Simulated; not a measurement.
This script for an atomisation energy of CH5ClNSi, SMILES CN[SiH]Cl with the program's Python interface holds a mistake.

The script, `tae_ch5clnsi.py`:
```python
# -*- coding: utf-8 -*-
from collections import Counter

import dft
from ase import Atoms


def total_energy(molecule, charge=0, unpaired=0):
    calc = (
        molecule.calculation()
        .basis(gaussian="aug-cc-pVDZ")
        .functional("pbe0")
        .basis(500)
    )
    if charge:
        calc = calc.charge(charge)
    if unpaired:
        calc = calc.spin("collinear", total=unpaired)
    report = calc.run(threads=1, pin="off").report
    if report["published_state_doubts"]:
        print("  doubts:", report["published_state_doubts"])
    return report["free_energy_ev"]

atoms = Atoms(["C", "N", "Si", "Cl", "H", "H", "H", "H", "H"], positions=[
    (0.3924, 0.8431, -0.8409),
    (0.5467, -0.1467, 0.1509),
    (-0.5408, -0.4528, 1.4394),
    (-2.1375, -1.2727, 0.6715),
    (-0.5513, 0.6894, -1.4689),
    (0.2593, 1.8962, -0.3977),
    (1.2281, 0.9161, -1.5292),
    (0.7525, -1.0122, -0.3312),
    (0.1391, -1.5066, 2.289),
])
geometry = dft.Crystal.molecule_from_ase(atoms)

unpaired = {"C": 2, "N": 3, "Si": 2, "Cl": 1, "H": 1}
counts = Counter(site.symbol for site in geometry.cartesian_sites)
atom_energy = {s: total_energy(dft.Crystal.molecule().atom(s, (0, 0, 0)), 0, unpaired[s]) for s in counts}
whole = total_energy(geometry, 0, 1)
for s, e in atom_energy.items():
    print(f"{s:2s} x{counts[s]}  {e:14.5f} eV")
print(f"CH5ClNSi: {whole:.5f} eV")
split = sum(counts[s] * e for s, e in atom_energy.items()) - whole
print(f"atomisation energy (no zero-point term): {split:.3f} eV, {split / sum(counts.values()):.3f} eV an atom")
```

```console
$ python tae_ch5clnsi.py
Traceback (most recent call last):
  File "tae_ch5clnsi.py", line 39, in <module>
    atom_energy = {s: total_energy(dft.Crystal.molecule().atom(s, (0, 0, 0)), 0, unpaired[s]) for s in counts}
                      ~~~~~~~~~~~~^^^^^^^^^^^^^^^^^^^^^^^^^^^^^^^^^^^^^^^^^^^^^^^^^^^^^^^^^^^^^^
  File "tae_ch5clnsi.py", line 19, in total_energy
    report = calc.run(threads=1, pin="off").report
             ~~~~~~~~^^^^^^^^^^^^^^^^^^^^^^
  ...
dft.RefusalError: invalid value for `basis.gaussian`: such a run doesn't read basis.ecutwfc; remove what it names
```
(Library frames cut from the traceback.)

Why does it end like this?

The fault: a plane-wave cutoff beside a Gaussian basis. The change:

```diff
--- before
+++ after
@@ -12,3 +12,2 @@
         .functional("pbe0")
-        .basis(500)
     )
```

With that change:

Output of `python tae_ch5clnsi.py`:
```text
C  x1     -1028.61138 eV
N  x1     -1483.96062 eV
Si x1     -7870.84485 eV
Cl x1    -12517.03154 eV
H  x5       -13.62341 eV
CH5ClNSi: -22998.70476 eV
atomisation energy (no zero-point term): 30.139 eV, 3.349 eV an atom
```

Total energies depend on the basis set; only differences at equal settings carry meaning. The geometry is a force-field or estimated start, not a minimum of this method, and the basis set is short of its limit. All parts are taken at fixed geometry, without zero-point energy. The species is open-shell (spin multiplicity 2). For Al to Cl the sets with a tight d function, cc-pV(X+d)Z, are usual. Timing: 11 s on 1 thread of Arm Neoverse V2 (shared host), peak memory 0.55 GiB.

(A comment or docstring line of the script was reworded after the run, the code is as it ran; lines on the test bed's own set-up are left out of the output.)
